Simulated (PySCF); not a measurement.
# C₄H₂F₃−: diradical character, part 2 of 4

PySCF 2.14.0. Atoms count from 0.

### Step 8. Diradical character (C₄H₂F₃− (triplet)): wB97X/def2-SVP, geometry of multiplicity 1

Job settings and geometry (Å):

```
{"job": {"kind": "bs", "xc": "wB97X", "basis": "def2-SVP", "rks": true, "grid": 1}, "charge": -1, "high_spin_multiplicity": 3}
C      1.182381     0.741470    -0.118095
C      1.280283    -0.483574     0.301136
C      0.181514    -0.242696    -0.753519
C     -1.160991    -0.146685    -0.158335
F     -1.817918    -1.342062    -0.137822
F     -1.983385     0.695668    -0.846331
F     -1.295751     0.300158     1.157976
H      1.687887     1.705462    -0.219536
H      1.925880    -1.227840     0.774526
```

Level: wB97X/def2-SVP high-spin, broken-symmetry and restricted single points, gas phase.

The log of the run:

```text
high-spin state, multiplicity 3
final grid: 41568 points
cycle   1  E = -452.4950176397  dE = -2.266e-02  |g| = 7.719e-02  |ddm| = 5.095e-01
cycle   2  E = -452.4963425876  dE = -1.325e-03  |g| = 6.267e-02  |ddm| = 1.587e-01
cycle   3  E = -452.4977865849  dE = -1.444e-03  |g| = 1.146e-02  |ddm| = 5.667e-02
cycle   4  E = -452.4978601611  dE = -7.358e-05  |g| = 3.996e-03  |ddm| = 1.869e-02
cycle   5  E = -452.4978794725  dE = -1.931e-05  |g| = 1.490e-03  |ddm| = 1.405e-02
cycle   6  E = -452.4978829450  dE = -3.472e-06  |g| = 8.512e-04  |ddm| = 4.834e-03
cycle   7  E = -452.4978848546  dE = -1.910e-06  |g| = 3.789e-04  |ddm| = 4.173e-03
cycle   8  E = -452.4978854400  dE = -5.854e-07  |g| = 2.023e-04  |ddm| = 2.690e-03
cycle   9  E = -452.4978856100  dE = -1.700e-07  |g| = 1.092e-04  |ddm| = 1.523e-03
cycle  10  E = -452.4978856513  dE = -4.128e-08  |g| = 6.869e-05  |ddm| = 6.778e-04
cycle  11  E = -452.4978856623  dE = -1.102e-08  |g| = 2.607e-05  |ddm| = 3.655e-04
cycle  12  E = -452.4978856647  dE = -2.364e-09  |g| = 1.021e-05  |ddm| = 1.470e-04
converged SCF energy = -452.4978856647

broken-symmetry state, M_S = 0, start: spins of the second site flipped
final grid: 41568 points
cycle   1  E = -452.4791006214  dE = -5.545e-03  |g| = 3.103e-02  |ddm| = 1.578e-01
cycle   2  E = -452.4808494100  dE = -1.749e-03  |g| = 1.866e-02  |ddm| = 9.052e-02
cycle   3  E = -452.4816145392  dE = -7.651e-04  |g| = 1.607e-02  |ddm| = 4.240e-02
cycle   4  E = -452.4827525468  dE = -1.138e-03  |g| = 1.017e-02  |ddm| = 8.986e-02
cycle   5  E = -452.4831150738  dE = -3.625e-04  |g| = 1.162e-02  |ddm| = 2.875e-02
cycle   6  E = -452.4822893490  dE =  8.257e-04  |g| = 6.952e-03  |ddm| = 8.457e-02
cycle   7  E = -452.4820569802  dE =  2.324e-04  |g| = 2.325e-03  |ddm| = 7.509e-02
cycle   8  E = -452.4820582030  dE = -1.223e-06  |g| = 8.376e-04  |ddm| = 1.173e-02
cycle   9  E = -452.4820596488  dE = -1.446e-06  |g| = 5.463e-04  |ddm| = 3.810e-03
cycle  10  E = -452.4820599574  dE = -3.086e-07  |g| = 1.807e-04  |ddm| = 1.330e-03
cycle  11  E = -452.4820600422  dE = -8.481e-08  |g| = 1.422e-04  |ddm| = 8.256e-04
cycle  12  E = -452.4820600637  dE = -2.158e-08  |g| = 4.740e-05  |ddm| = 3.111e-04
cycle  13  E = -452.4820600692  dE = -5.471e-09  |g| = 2.074e-05  |ddm| = 2.116e-04
converged SCF energy = -452.4820600692

<S^2> high spin = 2.0087, broken symmetry = 1.0087
E(HS) - E(BS) = -3473.32 cm-1
J_noodleman = 3473.32 cm-1
J_unprojected = 1736.66 cm-1
J_yamaguchi = 3473.29 cm-1

restricted closed-shell singlet
final grid: 41568 points
cycle   1  E = -452.5466462682  dE = -1.786e-02  |g| = 3.229e-01  |ddm| = 1.090e+00
cycle   2  E = -452.5524721394  dE = -5.826e-03  |g| = 2.908e-01  |ddm| = 7.424e-01
cycle   3  E = -452.5725334030  dE = -2.006e-02  |g| = 2.237e-02  |ddm| = 3.269e-01
cycle   4  E = -452.5726137853  dE = -8.038e-05  |g| = 4.602e-03  |ddm| = 2.199e-02
cycle   5  E = -452.5726206579  dE = -6.873e-06  |g| = 1.205e-03  |ddm| = 9.396e-03
cycle   6  E = -452.5726214205  dE = -7.626e-07  |g| = 5.190e-04  |ddm| = 3.467e-03
cycle   7  E = -452.5726215678  dE = -1.473e-07  |g| = 2.069e-04  |ddm| = 1.520e-03
cycle   8  E = -452.5726215951  dE = -2.732e-08  |g| = 6.226e-05  |ddm| = 6.915e-04
cycle   9  E = -452.5726215978  dE = -2.690e-09  |g| = 2.536e-05  |ddm| = 1.729e-04
converged SCF energy = -452.5726215978
```

Wall time 11 s (1 thread of Arm Neoverse V2, shared host); peak memory 0.54 GiB.

J and the spin gap of this run are not to be taken as properties: a closed-shell solution lies below the broken-symmetry one.

From this job:

```csv
quantity,value
closed shell less high spin,-46.9 kcal/mol
```

### Step 9. Diradical character (C₄H₂F₃− (triplet)): HF/def2-SVP, X2C, geometry of multiplicity 1

Settings changed since step 8:

```diff
@@ -1,2 +1,2 @@
-{"job": {"kind": "bs", "xc": "wB97X", "basis": "def2-SVP", "rks": true, "grid": 1}, "charge": -1, "high_spin_multiplicity": 3}
+{"job": {"kind": "bs", "xc": "HF", "basis": "def2-SVP", "rks": true, "grid": 1, "x2c": true}, "charge": -1, "high_spin_multiplicity": 3}
 C      1.182381     0.741470    -0.118095
```

Level: HF/def2-SVP high-spin, broken-symmetry and restricted single points, scalar X2C, gas phase.

The log of the run:

```text
high-spin state, multiplicity 3
final grid: 41568 points
cycle   1  E = -450.4620049144  dE =  1.459e+00  |g| = 6.700e-01  |ddm| = 2.559e+00
cycle   2  E = -450.6033597505  dE = -1.414e-01  |g| = 4.127e-01  |ddm| = 8.630e-01
cycle   3  E = -450.6650775247  dE = -6.172e-02  |g| = 6.181e-02  |ddm| = 3.816e-01
cycle   4  E = -450.6686237979  dE = -3.546e-03  |g| = 2.216e-02  |ddm| = 1.388e-01
cycle   5  E = -450.6690832648  dE = -4.595e-04  |g| = 9.215e-03  |ddm| = 4.907e-02
cycle   6  E = -450.6692000885  dE = -1.168e-04  |g| = 4.149e-03  |ddm| = 2.789e-02
cycle   7  E = -450.6692350969  dE = -3.501e-05  |g| = 1.913e-03  |ddm| = 1.622e-02
cycle   8  E = -450.6692444391  dE = -9.342e-06  |g| = 8.730e-04  |ddm| = 7.434e-03
cycle   9  E = -450.6692470111  dE = -2.572e-06  |g| = 5.541e-04  |ddm| = 3.551e-03
cycle  10  E = -450.6692482925  dE = -1.281e-06  |g| = 4.201e-04  |ddm| = 2.341e-03
cycle  11  E = -450.6692494196  dE = -1.127e-06  |g| = 2.700e-04  |ddm| = 2.853e-03
cycle  12  E = -450.6692499688  dE = -5.492e-07  |g| = 1.614e-04  |ddm| = 2.298e-03
cycle  13  E = -450.6692501422  dE = -1.734e-07  |g| = 7.994e-05  |ddm| = 1.637e-03
cycle  14  E = -450.6692501617  dE = -1.949e-08  |g| = 4.936e-05  |ddm| = 4.547e-04
cycle  15  E = -450.6692501723  dE = -1.064e-08  |g| = 2.653e-05  |ddm| = 5.314e-04
cycle  16  E = -450.6692501743  dE = -1.975e-09  |g| = 1.298e-05  |ddm| = 1.993e-04
converged SCF energy = -450.6692501743

broken-symmetry state, M_S = 0, start: spins of the second site flipped
final grid: 41568 points
cycle   1  E = -450.6364007981  dE = -1.881e-02  |g| = 5.967e-02  |ddm| = 3.206e-01
cycle   2  E = -450.6431142701  dE = -6.713e-03  |g| = 3.598e-02  |ddm| = 1.675e-01
cycle   3  E = -450.6469436329  dE = -3.829e-03  |g| = 2.366e-02  |ddm| = 1.178e-01
cycle   4  E = -450.6484686020  dE = -1.525e-03  |g| = 1.051e-02  |ddm| = 9.917e-02
cycle   5  E = -450.6487361775  dE = -2.676e-04  |g| = 5.102e-03  |ddm| = 3.850e-02
cycle   6  E = -450.6487898843  dE = -5.371e-05  |g| = 2.586e-03  |ddm| = 1.733e-02
cycle   7  E = -450.6488096626  dE = -1.978e-05  |g| = 1.297e-03  |ddm| = 1.518e-02
cycle   8  E = -450.6488148158  dE = -5.153e-06  |g| = 6.481e-04  |ddm| = 9.369e-03
cycle   9  E = -450.6488160374  dE = -1.222e-06  |g| = 3.448e-04  |ddm| = 4.240e-03
cycle  10  E = -450.6488166037  dE = -5.662e-07  |g| = 2.821e-04  |ddm| = 2.561e-03
cycle  11  E = -450.6488170240  dE = -4.203e-07  |g| = 2.991e-04  |ddm| = 1.514e-03
cycle  12  E = -450.6488164340  dE =  5.900e-07  |g| = 2.573e-04  |ddm| = 2.094e-03
cycle  13  E = -450.6488154953  dE =  9.387e-07  |g| = 1.315e-04  |ddm| = 5.462e-03
cycle  14  E = -450.6488153602  dE =  1.351e-07  |g| = 5.419e-05  |ddm| = 2.920e-03
cycle  15  E = -450.6488153631  dE = -2.917e-09  |g| = 2.663e-05  |ddm| = 7.870e-04
converged SCF energy = -450.6488153631

<S^2> high spin = 2.0273, broken symmetry = 1.0332
E(HS) - E(BS) = -4484.92 cm-1
J_noodleman = 4484.92 cm-1
J_unprojected = 2242.46 cm-1
J_yamaguchi = 4511.38 cm-1

restricted closed-shell singlet
final grid: 41568 points
cycle   1  E = -450.7163302482  dE = -3.873e-02  |g| = 2.148e-01  |ddm| = 1.024e+00
cycle   2  E = -450.7244330393  dE = -8.103e-03  |g| = 1.156e-01  |ddm| = 4.592e-01
cycle   3  E = -450.7277594665  dE = -3.326e-03  |g| = 1.069e-02  |ddm| = 1.447e-01
cycle   4  E = -450.7278072064  dE = -4.774e-05  |g| = 4.892e-03  |ddm| = 2.302e-02
cycle   5  E = -450.7278186767  dE = -1.147e-05  |g| = 9.858e-04  |ddm| = 1.378e-02
cycle   6  E = -450.7278195707  dE = -8.940e-07  |g| = 2.782e-04  |ddm| = 4.317e-03
cycle   7  E = -450.7278196452  dE = -7.455e-08  |g| = 8.634e-05  |ddm| = 1.255e-03
cycle   8  E = -450.7278196522  dE = -6.941e-09  |g| = 3.586e-05  |ddm| = 2.589e-04
converged SCF energy = -450.7278196522
```

Wall time 4.1 s (1 thread of Arm Neoverse V2, shared host); peak memory 0.54 GiB.

J and the spin gap of this run are not to be taken as properties: a closed-shell solution lies below the broken-symmetry one.

In short:

```csv
quantity,value
closed shell less high spin,-36.8 kcal/mol
```

### Step 10. Diradical character (C4H2F3− (triplet)): M06-2X/6-311G**, X2C, other SCF options, geometry of multiplicity 1

Settings changed since step 9:

```diff
@@ -1,2 +1,2 @@
-{"job": {"kind": "bs", "xc": "HF", "basis": "def2-SVP", "rks": true, "grid": 1, "x2c": true}, "charge": -1, "high_spin_multiplicity": 3}
+{"job": {"kind": "bs", "xc": "M06-2X", "basis": "6-311G**", "rks": true, "grid": 2, "x2c": true, "scf": {"guess": "1e", "max_cycle": 75}}, "charge": -1, "high_spin_multiplicity": 3}
 C      1.182381     0.741470    -0.118095
```

With the program's defaults for keys left out, this is: M06-2X/6-311G** high-spin, broken-symmetry and restricted single points, scalar X2C, gas phase.

The log of the run:

```text
high-spin state, multiplicity 3
final grid: 90392 points
cycle   1  E = -238.7731797209  dE =  1.177e+02  |g| = 1.260e+01  |ddm| = 5.424e+01
cycle   2  E = -255.0681074304  dE = -1.629e+01  |g| = 1.436e+01  |ddm| = 5.508e+01
cycle   3  E = -422.3238595534  dE = -1.673e+02  |g| = 5.289e+00  |ddm| = 1.907e+01
cycle   4  E = -388.0207712199  dE =  3.430e+01  |g| = 8.779e+00  |ddm| = 3.693e+01
cycle   5  E = -448.4858262888  dE = -6.047e+01  |g| = 2.570e+00  |ddm| = 3.482e+01
cycle   6  E = -447.5044908941  dE =  9.813e-01  |g| = 3.393e+00  |ddm| = 5.684e+00
cycle   7  E = -453.1280682270  dE = -5.624e+00  |g| = 4.200e-01  |ddm| = 4.963e+00
cycle   8  E = -453.1574859068  dE = -2.942e-02  |g| = 3.998e-01  |ddm| = 1.610e+00
cycle   9  E = -453.2163423313  dE = -5.886e-02  |g| = 6.394e-02  |ddm| = 3.512e-01
cycle  10  E = -453.2180534135  dE = -1.711e-03  |g| = 4.268e-02  |ddm| = 1.228e-01
cycle  11  E = -453.2190917581  dE = -1.038e-03  |g| = 1.042e-02  |ddm| = 9.031e-02
cycle  12  E = -453.2192250266  dE = -1.333e-04  |g| = 3.309e-03  |ddm| = 5.156e-02
cycle  13  E = -453.2192397327  dE = -1.471e-05  |g| = 1.732e-03  |ddm| = 1.377e-02
cycle  14  E = -453.2192458155  dE = -6.083e-06  |g| = 1.194e-03  |ddm| = 1.057e-02
cycle  15  E = -453.2192501892  dE = -4.374e-06  |g| = 4.578e-04  |ddm| = 1.317e-02
cycle  16  E = -453.2192508826  dE = -6.934e-07  |g| = 3.060e-04  |ddm| = 4.027e-03
cycle  17  E = -453.2192511301  dE = -2.475e-07  |g| = 1.610e-04  |ddm| = 1.898e-03
cycle  18  E = -453.2192511932  dE = -6.302e-08  |g| = 7.348e-05  |ddm| = 7.309e-04
cycle  19  E = -453.2192512136  dE = -2.047e-08  |g| = 3.336e-05  |ddm| = 4.864e-04
cycle  20  E = -453.2192512167  dE = -3.094e-09  |g| = 2.162e-05  |ddm| = 2.187e-04
converged SCF energy = -453.2192512167

broken-symmetry state, M_S = 0, start: spins of the second site flipped
final grid: 90392 points
cycle   1  E = -453.2055770436  dE = -5.055e-03  |g| = 3.261e-02  |ddm| = 1.766e-01
cycle   2  E = -453.2134389624  dE = -7.862e-03  |g| = 4.658e-02  |ddm| = 2.830e-01
cycle   3  E = -453.2230036739  dE = -9.565e-03  |g| = 5.666e-02  |ddm| = 2.115e-01
cycle   4  E = -453.2092899214  dE =  1.371e-02  |g| = 2.234e-02  |ddm| = 3.676e-01
cycle   5  E = -453.2098034138  dE = -5.135e-04  |g| = 3.372e-02  |ddm| = 4.311e-02
cycle   6  E = -453.2068522725  dE =  2.951e-03  |g| = 2.576e-02  |ddm| = 2.235e-01
cycle   7  E = -453.2069901666  dE = -1.379e-04  |g| = 1.311e-02  |ddm| = 5.759e-02
cycle   8  E = -453.2071108725  dE = -1.207e-04  |g| = 7.994e-03  |ddm| = 4.214e-02
cycle   9  E = -453.2071292953  dE = -1.842e-05  |g| = 5.293e-03  |ddm| = 3.235e-02
cycle  10  E = -453.2071489364  dE = -1.964e-05  |g| = 9.242e-04  |ddm| = 9.794e-03
cycle  11  E = -453.2071475604  dE =  1.376e-06  |g| = 4.365e-04  |ddm| = 6.291e-03
cycle  12  E = -453.2071476873  dE = -1.269e-07  |g| = 1.314e-04  |ddm| = 1.063e-03
cycle  13  E = -453.2071477231  dE = -3.583e-08  |g| = 6.362e-05  |ddm| = 4.199e-04
cycle  14  E = -453.2071477404  dE = -1.729e-08  |g| = 6.122e-05  |ddm| = 4.147e-04
cycle  15  E = -453.2071477366  dE =  3.822e-09  |g| = 2.230e-05  |ddm| = 2.662e-04
converged SCF energy = -453.2071477366

<S^2> high spin = 2.0058, broken symmetry = 1.0078
E(HS) - E(BS) = -2656.41 cm-1
J_noodleman = 2656.41 cm-1
J_unprojected = 1328.20 cm-1
J_yamaguchi = 2661.64 cm-1

restricted closed-shell singlet
final grid: 90392 points
cycle   1  E = -237.9401957098  dE =  1.171e+02  |g| = 1.793e+01  |ddm| = 6.870e+01
cycle   2  E = -256.5935820944  dE = -1.865e+01  |g| = 2.013e+01  |ddm| = 7.014e+01
cycle   3  E = -423.2386076084  dE = -1.666e+02  |g| = 7.351e+00  |ddm| = 3.047e+01
cycle   4  E = -397.3700359501  dE =  2.587e+01  |g| = 1.091e+01  |ddm| = 5.095e+01
cycle   5  E = -450.6391994036  dE = -5.327e+01  |g| = 2.862e+00  |ddm| = 4.741e+01
cycle   6  E = -451.7625780353  dE = -1.123e+00  |g| = 2.880e+00  |ddm| = 4.544e+00
cycle   7  E = -453.2489626642  dE = -1.486e+00  |g| = 4.473e-01  |ddm| = 2.947e+00
cycle   8  E = -453.2885788368  dE = -3.962e-02  |g| = 2.806e-01  |ddm| = 7.565e-01
cycle   9  E = -453.3018406933  dE = -1.326e-02  |g| = 5.632e-02  |ddm| = 2.245e-01
cycle  10  E = -453.3027980611  dE = -9.574e-04  |g| = 2.093e-02  |ddm| = 8.804e-02
cycle  11  E = -453.3028679832  dE = -6.992e-05  |g| = 1.210e-02  |ddm| = 2.503e-02
cycle  12  E = -453.3028990004  dE = -3.102e-05  |g| = 3.118e-03  |ddm| = 1.183e-02
cycle  13  E = -453.3029011459  dE = -2.145e-06  |g| = 1.110e-03  |ddm| = 3.119e-03
cycle  14  E = -453.3029014015  dE = -2.557e-07  |g| = 2.725e-04  |ddm| = 9.762e-04
cycle  15  E = -453.3029014190  dE = -1.750e-08  |g| = 7.780e-05  |ddm| = 3.453e-04
cycle  16  E = -453.3029014207  dE = -1.647e-09  |g| = 4.152e-05  |ddm| = 1.375e-04
converged SCF energy = -453.3029014207
```

It took 50 s on 1 thread of Arm Neoverse V2, shared host; peak memory 0.61 GiB.

J and the spin gap of this run are not to be taken as properties: a closed-shell solution lies below the broken-symmetry one.

From this job:

```csv
quantity,value
closed shell less high spin,-52.5 kcal/mol
```

### Step 11. Diradical character (C4H2F3− (triplet)): HF/cc-pVDZZ, geometry of multiplicity 1

Settings changed since step 10:

```diff
@@ -1,2 +1,2 @@
-{"job": {"kind": "bs", "xc": "M06-2X", "basis": "6-311G**", "rks": true, "grid": 2, "x2c": true, "scf": {"guess": "1e", "max_cycle": 75}}, "charge": -1, "high_spin_multiplicity": 3}
+{"job": {"kind": "bs", "xc": "HF", "basis": "cc-pVDZZ", "rks": true, "grid": 1}, "charge": -1, "high_spin_multiplicity": 3}
 C      1.182381     0.741470    -0.118095
```

With the program's defaults for keys left out, this is: HF/cc-pVDZZ high-spin, broken-symmetry and restricted single points, gas phase.

The log of the run:

```text
KeyError: 'Basis set cc-pVDZZ does not exist'
```

Hardware: 1 thread of Arm Neoverse V2, shared host.

**What went wrong.** The input was refused with the message shown. The remedy is to check the setting that the message names.

### Step 12. Diradical character (C₄H₂F₃− (triplet)): CASSCF and SC-NEVPT2/def2-SVP (2,2), geometry of multiplicity 3

Job settings and geometry (Å):

```
{"job": {"kind": "cas", "basis": "def2-SVP", "active": "magnetic"}, "charge": -1, "high_spin_multiplicity": 3}
C      1.161255     0.969620     0.023947
C      1.378446    -0.398587     0.486605
C      0.188477    -0.057482    -0.251164
C     -1.233100    -0.195478    -0.003462
F     -1.685348    -1.469716    -0.163437
F     -1.997084     0.565085    -0.833681
F     -1.663986     0.152220     1.251261
H      1.708976     1.582214    -0.716608
H      2.142263    -1.147976     0.206538
```

Method: CASSCF and SC-NEVPT2/def2-SVP spin states, gas phase.

The log of the run:

```text
start orbitals: natural orbitals of the high-spin HF determinant (converged)
active space: 2 electrons in 2 orbitals, 26 closed; orbitals optimised for multiplicities 3 1
macro   0  E = -450.3864544426  dE =  0.000e+00  |g| = 2.316e-01
macro   1  E = -450.4029180542  dE = -1.646e-02  |g| = 8.761e-02
macro   2  E = -450.4097989823  dE = -6.881e-03  |g| = 7.423e-02
macro   3  E = -450.4111397101  dE = -1.341e-03  |g| = 3.896e-02
macro   4  E = -450.4117105068  dE = -5.708e-04  |g| = 1.454e-02
macro   5  E = -450.4117499689  dE = -3.946e-05  |g| = 7.905e-03
macro   6  E = -450.4117593993  dE = -9.430e-06  |g| = 2.171e-03
macro   7  E = -450.4117607620  dE = -1.363e-06  |g| = 1.138e-03
macro   8  E = -450.4117612051  dE = -4.431e-07  |g| = 6.415e-04
macro   9  E = -450.4117612966  dE = -9.145e-08  |g| = 2.563e-04
CASSCF converged, mean energy = -450.4117612966
2S+1 = 3  root 0  E(CAS) = -450.41393202  E(NEVPT2) = -451.46276921  occupations 1.000 1.000
2S+1 = 1  root 0  E(CAS) = -450.40959057  E(NEVPT2) = -451.46545707  occupations 1.453 0.547
2S+1 = 1  root 1  E(CAS) = -450.19843736  E(NEVPT2) = -451.46185179  occupations 1.003 0.997
2S+1 = 1  root 2  E(CAS) = -450.16792782  E(NEVPT2) = -451.40562021  occupations 1.453 0.547
D(spin-spin) = -0.1714 cm-1, E/D = 0.168
D(spin-orbit) = -0.0000 cm-1, D(total) = -0.1714 cm-1, E/D = 0.168
```

Run time: 3.7 s. Hardware: 1 thread of Arm Neoverse V2, shared host; peak memory 0.61 GiB.

In short:

```csv
quantity,value
J (CASSCF),476 cm⁻¹
J (NEVPT2),-295 cm⁻¹
low less high spin (NEVPT2),-1.7 kcal/mol
diradical index y0,0.55
zero-field D,-0.171 cm⁻¹
```

### Step 13. Diradical character (C4H2F3− (triplet)): CASSCF and SC-NEVPT2/def2-SVP (4,4), geometry of multiplicity 3

Settings changed since step 12:

```diff
@@ -1,2 +1,2 @@
-{"job": {"kind": "cas", "basis": "def2-SVP", "active": "magnetic"}, "charge": -1, "high_spin_multiplicity": 3}
+{"job": {"kind": "cas", "basis": "def2-SVP", "active": "natural", "max": 4, "thr": 0.006, "orbitals": "high"}, "charge": -1, "high_spin_multiplicity": 3}
 C      1.161255     0.969620     0.023947
```

Level: CASSCF and SC-NEVPT2/def2-SVP spin states, gas phase.

The log of the run:

```text
start orbitals: natural orbitals of the high-spin HF determinant (converged)
active space: 4 electrons in 4 orbitals, 25 closed; orbitals optimised for multiplicities 3
macro   0  E = -450.4397102021  dE =  0.000e+00  |g| = 2.057e-02
macro   1  E = -450.4398687175  dE = -1.585e-04  |g| = 8.584e-03
macro   2  E = -450.4399118457  dE = -4.313e-05  |g| = 2.674e-03
macro   3  E = -450.4399161907  dE = -4.345e-06  |g| = 1.632e-03
macro   4  E = -450.4399198979  dE = -3.707e-06  |g| = 1.192e-03
macro   5  E = -450.4399211012  dE = -1.203e-06  |g| = 9.798e-04
macro   6  E = -450.4399220700  dE = -9.688e-07  |g| = 5.336e-04
macro   7  E = -450.4399224484  dE = -3.784e-07  |g| = 4.425e-04
macro   8  E = -450.4399227061  dE = -2.576e-07  |g| = 3.818e-04
macro   9  E = -450.4399228408  dE = -1.348e-07  |g| = 2.851e-04
macro  10  E = -450.4399229021  dE = -6.129e-08  |g| = 1.675e-04
CASSCF converged, mean energy = -450.4399229021
2S+1 = 3  root 0  E(CAS) = -450.43992290  E(NEVPT2) = -451.48024171  occupations 1.985 1.000 1.000 0.015
2S+1 = 3  root 1  E(CAS) = -450.20545039  E(NEVPT2) = -451.28786057  occupations 1.960 1.015 1.000 0.024
2S+1 = 1  root 0  E(CAS) = -450.39810049  E(NEVPT2) = -451.45845957  occupations 1.994 1.281 0.722 0.004
2S+1 = 1  root 1  E(CAS) = -450.37659901  E(NEVPT2) = -451.43917860  occupations 1.995 1.000 1.000 0.005
2S+1 = 1  root 2  E(CAS) = -450.26115566  E(NEVPT2) = -451.39096071  occupations 1.829 1.431 0.735 0.005
D(spin-spin) = 0.1220 cm-1, E/D = 0.141
D(spin-orbit) = 0.0003 cm-1, D(total) = 0.1221 cm-1, E/D = 0.141
```

Wall time 2.5 s (1 thread of Arm Neoverse V2, shared host); peak memory 0.38 GiB.

J and the spin gap of this run are not to be taken as properties: the orbitals were optimised for multiplicity 3 alone, so the other state lies too high.

(Part 2 of 4 ends here.)
